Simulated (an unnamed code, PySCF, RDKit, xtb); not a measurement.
# Which structure has the formula CH2LiS2?, part 2 of 2

Task: start from the formula CH2LiS2 (odd number of electrons), draw up candidate structures, narrow them down in stages, and characterise the one that lies lowest at 298.15 K.

xtb, the unnamed code and PySCF; isolated molecules. Earlier steps stand in the parts before.

## Step 12: c743ar at CCSD(T)/def2-SVP

Contents of input.yaml:

```yaml
crystal:
  periodic: [false, false, false]
  atoms:
    - {symbol: C, position_ang: [-1.421880, 1.590598, 1.141574]}
    - {symbol: Li, position_ang: [-1.819639, 3.626553, 0.506078]}
    - {symbol: S, position_ang: [-2.295198, 1.626909, -0.341315]}
    - {symbol: S, position_ang: [0.090438, 2.549434, 1.406875]}
    - {symbol: H, position_ang: [-1.555906, 0.785403, 1.871063]}
    - {symbol: H, position_ang: [0.785884, 2.241689, 0.271932]}
basis:
  gaussian: {orbitals: def2-SVP}
correlation: {method: ccsd_t, frozen_orbitals: {H: 0, Li: 0, C: 1, S: 5}}
scf: {omitted_lower_state_checks: [cluster_reference]}
magnetization: {spin_polarized: true, initial_magnetization: 1}
```

Launch:

```sh
$ dft run input.yaml --threads 1 --pin off --max-ram 2610MiB --events-out events.jsonl --progress --plain --runs-dir runs
```

What it wrote, cut to the lines that bear on the results:

```text
Warning: RAYON_NUM_THREADS=1 ignored (pool sized by the plan → 1); use --threads N
Functional definition: HF
  name "HF"
[...]
698 factors; integrals over basis functions are off by at most 1.2e-3 eV
[...]
mean field -22891.84425585 eV, -841.2597597532 hartree, gradient 2.5e-6 eV, S^2 0.773177; 0 other end points of the search recorded, 0 dependent functions left out
11 core orbitals not correlated: weight in the atoms' cores, before any rotation towards them, 1.000 or more for the frozen orbitals, at most 0.000 for the correlated occupied ones
reference -22891.84425585 eV, -841.2597597532 hartree; 11, 10 occupied and 47, 48 virtual orbitals, 698 factors
second order -10.65339826 eV of doubles, -0.00000000 eV of singles
cycle   1  -11.27127688 eV  change   -6.2e-1 eV  update   9.0e-2
[...]
cycle  12  -11.70491295 eV  change    3.6e-6 eV  update   2.3e-5
perturbative correction -0.40369235 eV, -0.0148354201 hartree
Total energy: -22903.95286115 eV, -841.7047427904 hartree
Checks for a lower state left out: cluster_reference
```

Wall time 7.5 s (1 thread of Arm Neoverse V1, shared host).

## Step 13: Putting it together

Energies in kcal/mol from c887a; G adds the thermal terms to the CCSD(T)/def2-SVP + MP2/def2-TZVPP - MP2/def2-SVP energy. The columns left of the relaxed level are at the tight-binding geometries, except for labels with r, relaxed at the screening level.

| label | SMILES | spin | r2SCAN-D4/def2-SVP | B3LYP-D3(BJ)/def2-SVP | HF/def2-SVP | MP2/def2-SVP | CCSD(T)/def2-SVP + MP2/def2-TZVPP - MP2/def2-SVP | G | share at equilibrium | T1 |
| --- | --- | --- | --- | --- | --- | --- | --- | --- | --- | --- |
| c887a | [Li]1[S][CH2][S]1 ‡ | doublet | 0.0 | 0.0 | 0.0 | 0.0 | 0.0 | 0.0 | 100.0 % | 0.012 |
| c743b | [Li]1[S][CH][SH]1 ‡ | doublet | 11.9 | 13.1 | 7.6 | 13.5 | 11.6 | 7.5 | < 0.1 % | 0.021 |
| c743ar | [S]1[Li]2[SH][CH]12 ‡ | doublet | 8.4 | 12.9 | 9.4 | 13.0 | 11.2 | 7.8 | < 0.1 % | 0.021 |

‡ marks the bonded skeleton alone, with all bonds drawn single: no Lewis structure was assigned that passes a check against the bond lengths.

Lowest found: c887a, `[Li]1[S][CH2][S]1` ‡, a doublet of point group Cs. Bond lengths: C1–S3 1.834 Å, Li2–S3 2.295 Å, C1–S4 1.834 Å, Li2–S4 2.295 Å, C1–H5 1.099 Å, C1–H6 1.099 Å. Angles: C1–S3–Li2 81.8°, S3–C1–S4 98.4°, S3–Li2–S4 74.5°, C1–S4–Li2 81.8°, S3–C1–H5 113.1°, S3–C1–H6 111.1°, S4–C1–H5 113.1°, S4–C1–H6 111.1°, H5–C1–H6 109.6°.

```xyz
6

C    -0.0732    0.5452   -1.2621
Li   -1.8880    1.1721   -3.1966
S    -1.3586    1.8384   -1.0655
S     0.3804    0.8817   -3.0068
H    -0.4571   -0.4723   -1.1046
H     0.7772    0.7268   -0.5897
```

‡ marks the bonded skeleton alone, with all bonds drawn single: no Lewis structure was assigned that passes a check against the bond lengths.

## Step 14: Density, orbitals and dipole (PBE0/def2-TZVPD)

Contents of input.yaml:

```yaml
crystal:
  periodic: [false, false, false]
  atoms:
    - {symbol: C, position_ang: [-0.073229, 0.545176, -1.262078]}
    - {symbol: Li, position_ang: [-1.887964, 1.172064, -3.196591]}
    - {symbol: S, position_ang: [-1.358632, 1.838353, -1.065458]}
    - {symbol: S, position_ang: [0.380416, 0.881700, -3.006838]}
    - {symbol: H, position_ang: [-0.457107, -0.472305, -1.104564]}
    - {symbol: H, position_ang: [0.777228, 0.726789, -0.589749]}
basis:
  gaussian:
    orbitals: def2-TZVPD
magnetization:
  spin_polarized: true
  initial_magnetization: 1
hamiltonian:
  xc: {name: PBE0}
output: {forces: true, orbitals: {seedname: orbitals}}
```

Launch:

```sh
$ dft run input.yaml --threads 1 --pin off --max-ram 2610MiB --events-out events.jsonl --progress --plain --runs-dir runs
```

What it wrote, cut to the lines that bear on the results:

```text
Warning: RAYON_NUM_THREADS=1 ignored (pool sized by the plan → 1); use --threads N
Functional definition: PBE0
  name "PBE0"
[...]
1071 factors; their error is unknown
[...]
mean field -22937.37736590 eV, -842.9330706842 hartree, gradient 4.3e-5 eV, S^2 0.757252; 3 other end points of the search recorded, 0 dependent functions left out
[...]
reference -22937.37741808 eV, -842.9330726017 hartree; 22, 21 occupied and 142, 143 virtual orbitals, 1071 factors
[...]
Atom 1 at    -1.887964     1.172064    -3.196591 Å, force     0.047438    -0.004167     0.044547 eV/Å
Atom 2 at    -1.358632     1.838353    -1.065458 Å, force     0.530039    -0.433326    -0.355969 eV/Å
Atom 3 at     0.380416     0.881700    -3.006838 Å, force    -0.384727     0.069889     0.665227 eV/Å
Atom 4 at    -0.457107    -0.472305    -1.104564 Å, force     0.075536     0.342757    -0.101237 eV/Å
Atom 5 at     0.777228     0.726789    -0.589749 Å, force    -0.259127    -0.003419    -0.230436 eV/Å
Dipole moment:    -0.705150    -0.304912    -0.481407 e Å
```

Wall time 15 s (1 thread of Arm Neoverse V1, shared host).

## Step 15: Frequencies after a tight-binding relaxation (GFN2-xTB)

Contents of start.xyz:

```xyz
6
c887a
C     -0.073229     0.545176    -1.262078
Li    -1.887964     1.172064    -3.196591
S     -1.358632     1.838353    -1.065458
S      0.380416     0.881700    -3.006838
H     -0.457107    -0.472305    -1.104564
H      0.777228     0.726789    -0.589749
```

Launch:

```sh
$ xtb start.xyz --gfn 2 --ohess tight --uhf 1
```

What it wrote, cut to the lines that bear on the results:

```text
[...]
         ::                     SUMMARY                     ::
         :::::::::::::::::::::::::::::::::::::::::::::::::::::
         :: total energy              -9.918054558330 Eh    ::
         :: gradient norm              0.000083065117 Eh/a0 ::
         :: HOMO-LUMO gap              2.948267784318 eV    ::
         ::.................................................::
         :: SCC energy                -9.977370146722 Eh    ::
         :: -> isotropic ES            0.044367861629 Eh    ::
         :: -> anisotropic ES         -0.001670551140 Eh    ::
         :: -> anisotropic XC          0.008130551498 Eh    ::
         :: -> dispersion             -0.003794667737 Eh    ::
         :: repulsion energy           0.059315588392 Eh    ::
         :: add. restraining           0.000000000000 Eh    ::
         :: total charge              -0.000000000000 e     ::
         :::::::::::::::::::::::::::::::::::::::::::::::::::::
[...]
          | TOTAL ENERGY               -9.918054558318 Eh   |
          | TOTAL ENTHALPY             -9.882806462386 Eh   |
          | TOTAL FREE ENERGY          -9.918259653408 Eh   |
          | GRADIENT NORM               0.000083064181 Eh/α |
[...]
```

## Step 16: Electronic excitations (TD-CAM-B3LYP/def2-SVPD)

Contents of run.py:

```python
# CH2LiS2
from pyscf import gto, dft, tdscf

mol = gto.M(
    atom='''
C   -0.073229   0.545176  -1.262078
Li  -1.887964   1.172064  -3.196591
S   -1.358632   1.838353  -1.065458
S    0.380416   0.881700  -3.006838
H   -0.457107  -0.472305  -1.104564
H    0.777228   0.726789  -0.589749
''',
    basis='def2-svpd',
    spin=1,
    verbose=3,
    max_memory=1860,
)

myscf = dft.UKS(mol)
myscf.xc = 'cam-b3lyp'
myscf = myscf.density_fit(auxbasis='def2-universal-jkfit')
myscf.max_cycle = 100
myscf.grids.level = 2
myscf.kernel()
if not myscf.converged:
    myscf = myscf.newton().run(myscf.mo_coeff, myscf.mo_occ)

e_tot = myscf.e_tot
print(f'total energy: {e_tot:.8f} hartree')

td = myscf.TDA()
td.nstates = 5
td.kernel()
td.analyze()
roots = td.e * 27.211386
osc = td.oscillator_strength()
print('state   eV      nm      f')
for i, (w, f) in enumerate(zip(roots, osc), 1):
    print('%3d %9.4f %8.1f %9.5f' % (i, w, 1239.842 / w, f))
```

Launch:

```sh
$ OMP_NUM_THREADS=1 python run.py
```

What it wrote:

```text
WARN: HOMO -0.261195358236145 >= LUMO -0.261195358236145

converged SCF energy = -842.946139784323  <S^2> = 0.75800885  2S+1 = 2.0079929
total energy: -842.94613978 hartree
```

Time ran out before the run finished.

## Step 17: The cation at the same geometry (PBE0/def2-TZVPD)

input.yaml: that of step 14 with these lines changed.

```diff
@@ -1 +1,4 @@
+basis:
+  gaussian:
+    orbitals: def2-TZVPD
 crystal:
@@ -9,10 +12,4 @@
     - {symbol: H, position_ang: [0.777228, 0.726789, -0.589749]}
-basis:
-  gaussian:
-    orbitals: def2-TZVPD
-magnetization:
-  spin_polarized: true
-  initial_magnetization: 1
+total_charge: 1
 hamiltonian:
-  xc: {name: PBE0}
-output: {forces: true, orbitals: {seedname: orbitals}}
+  xc: pbe0
```

Launch:

```sh
$ dft run input.yaml --threads 1 --pin off --max-ram 2610MiB --events-out events.jsonl --progress --plain --runs-dir runs
```

What it wrote, cut to the lines that bear on the results:

```text
Warning: RAYON_NUM_THREADS=1 ignored (pool sized by the plan → 1); use --threads N
[... 2 set-up lines as earlier in the session ...]
[...]
1071 factors; their error is unknown
[...]
mean field -22928.94102089 eV, -842.6230407232 hartree, gradient 1.1e-5 eV, S^2 0.000000; 0 other end points of the search recorded, 0 dependent functions left out
reference -22928.94105986 eV, -842.6230421556 hartree; 21, 21 occupied and 143, 143 virtual orbitals, 1071 factors
Total energy: -22928.94105986 eV, -842.6230421556 hartree
```

It took 6 s on 1 thread of Arm Neoverse V1, shared host.

Difference from the parent: 8.44 eV. Only this spin of the product was run; a higher spin can lie lower.

## Step 18: The anion at the same geometry (PBE0/def2-TZVPD)

input.yaml: that of step 17 with these lines changed.

```diff
@@ -1,4 +1 @@
-basis:
-  gaussian:
-    orbitals: def2-TZVPD
 crystal:
@@ -12,4 +9,9 @@
     - {symbol: H, position_ang: [0.777228, 0.726789, -0.589749]}
-total_charge: 1
+basis:
+  gaussian:
+    orbitals: def2-TZVPD
+total_charge: -1
 hamiltonian:
   xc: pbe0
+scf:
+  lower_state_search: off
```

Launch:

```sh
$ dft run input.yaml --threads 1 --pin off --max-ram 2610MiB --events-out events.jsonl --progress --plain --runs-dir runs
```

What it wrote, cut to the lines that bear on the results:

```text
Warning: RAYON_NUM_THREADS=1 ignored (pool sized by the plan → 1); use --threads N
[... 2 set-up lines as earlier in the session ...]
[...]
1071 factors; their error is unknown
[...]
mean field -22938.84062037 eV, -842.9868442939 hartree, gradient 1.4e-6 eV, S^2 0.000000; 0 other end points of the search recorded, 0 dependent functions left out
reference -22938.84065864 eV, -842.9868457003 hartree; 22, 22 occupied and 142, 142 virtual orbitals, 1071 factors
Total energy: -22938.84065864 eV, -842.9868457003 hartree
Checks for a lower state left out: stability, starts, cluster_reference, orbital_swaps, neighbouring_geometries, increment
```

Wall time 3.9 s (1 thread of Arm Neoverse V1, shared host).

Parent less the species with the added electron: 1.46 eV.

## Step 19: The quartet at the same geometry (PBE0/def2-TZVPD)

input.yaml: that of step 18 with these lines changed.

```diff
@@ -10,8 +10,4 @@
 basis:
-  gaussian:
-    orbitals: def2-TZVPD
-total_charge: -1
-hamiltonian:
-  xc: pbe0
-scf:
-  lower_state_search: off
+  gaussian: {orbitals: def2-TZVPD}
+magnetization: {spin_polarized: true, initial_magnetization: 3}
+hamiltonian: {xc: {name: PBE0}}
```

Launch:

```sh
$ dft run input.yaml --threads 1 --pin off --max-ram 2610MiB --events-out events.jsonl --progress --plain --runs-dir runs
```

What it wrote, cut to the lines that bear on the results:

```text
Warning: RAYON_NUM_THREADS=1 ignored (pool sized by the plan → 1); use --threads N
[... 2 set-up lines as earlier in the session ...]
[...]
1071 factors; their error is unknown
[...]
mean field -22933.05520780 eV, -842.7742343036 hartree, gradient 9.5e-6 eV, S^2 3.760610; 13 other end points of the search recorded, 0 dependent functions left out
reference -22933.05525358 eV, -842.7742359859 hartree; 23, 20 occupied and 141, 144 virtual orbitals, 1071 factors
Total energy: -22933.05525358 eV, -842.7742359859 hartree
```

It took 1.8 min on 1 thread of Arm Neoverse V1, shared host; peak memory 0.59 GiB.

It lies 4.32 eV above the doublet.

## Step 20: Stability of the SCF solution (PBE0/def2-SVP)

Contents of input.py:

```python
from pyscf import gto, dft

system = gto.M(
    atom='''
C       -0.073229       0.545176      -1.262078
Li      -1.887964       1.172064      -3.196591
S       -1.358632       1.838353      -1.065458
S        0.380416       0.881700      -3.006838
H       -0.457107      -0.472305      -1.104564
H        0.777228       0.726789      -0.589749
''',
    verbose=3,
    basis='def2-svp',
    spin=1,
    max_memory=1860,
)

mf = dft.UKS(system)
mf.xc = 'pbe0'
mf = mf.density_fit(auxbasis='def2-universal-jkfit')
mf.grids.level = 3
mf.max_cycle = 100
mf.kernel()
if not mf.converged:
    mf = mf.newton().run(mf.mo_coeff, mf.mo_occ)

e_final = mf.e_tot
print('E = %.10f Eh' % e_final)
mo_i, mo_e, stable_i, stable_e = mf.stability(internal=True, external=True, return_status=True)
print('stable: internal', stable_i, 'external', stable_e)
```

Launch:

```sh
$ OMP_NUM_THREADS=1 python input.py
```

What it wrote:

```text
WARN: HOMO -0.256274300956494 >= LUMO -0.256274300956494

converged SCF energy = -842.608091497056  <S^2> = 0.75509575  2S+1 = 2.0050893
E = -842.6080914971 Eh
<class 'pyscf.df.df_jk.DFUKS'> wavefunction is stable in the internal stability analysis
<class 'pyscf.df.df_jk.DFUKS'> wavefunction is stable in the real -> complex stability analysis
<class 'pyscf.df.df_jk.DFUKS'> wavefunction has an UHF/UKS -> GHF/GKS instability
stable: internal True external False
```

The stability test raises a flag; for an open shell a flag towards a general spinor solution can be the free rotation of the spin.

## Step 21: Outcome

This closing draws on all 2 parts.

```
                                                        quantity                                                                                value
                                          lowest structure found                                                     [Li]1[S][CH2][S]1 ‡, doublet, Cs
                                                   next finalist                               [Li]1[S][CH][SH]1 ‡, doublet, 7.5 kcal/mol higher in G
                       share at equilibrium, among the finalists                                                                              100.0 %
                                                          funnel  113 starts, 34 minima at GFN2-xTB, 7 screening runs, 1 rescued, 4 relaxed, 3 ranked
harmonic wavenumbers, lowest and highest (B3LYP-D3(BJ)/def2-SVP)                                                                    162 and 3136 cm⁻¹
                             rotational constants, same geometry                                                          0.3637, 0.1278, 0.1043 cm⁻¹
                                 dipole moment (PBE0/def2-TZVPD)                                                                               4.35 D
            HOMO energy (highest over α and β) (PBE0/def2-TZVPD)                                                                             -6.29 eV
             LUMO energy (lowest over α and β) (PBE0/def2-TZVPD)                                                                             -3.28 eV
              vertical ionisation energy (to the singlet cation)                                                                              8.44 eV
                                      vertical electron affinity                                                                              1.46 eV
                                   vertical quartet less doublet                                                                             +4.32 eV
```

In words: The search ends on `[Li]1[S][CH2][S]1` ‡. The margin of 7.5 kcal/mol over the next finalist is beyond the usual error of the last level; it says nothing of structures that weren't ranked. r2SCAN-D4/def2-SVP, B3LYP-D3(BJ)/def2-SVP, HF/def2-SVP and MP2/def2-SVP already put its bonding pattern lowest among the structures in one piece. The stability test raises a flag; for an open shell a flag towards a general spinor solution can be the free rotation of the spin. Lowest found is not proven lowest: the search is finite, and each finalist counts with one conformer. Patterns outside the rules of the enumeration were met only by chance.

‡ marks the bonded skeleton alone, with all bonds drawn single: no Lewis structure was assigned that passes a check against the bond lengths.
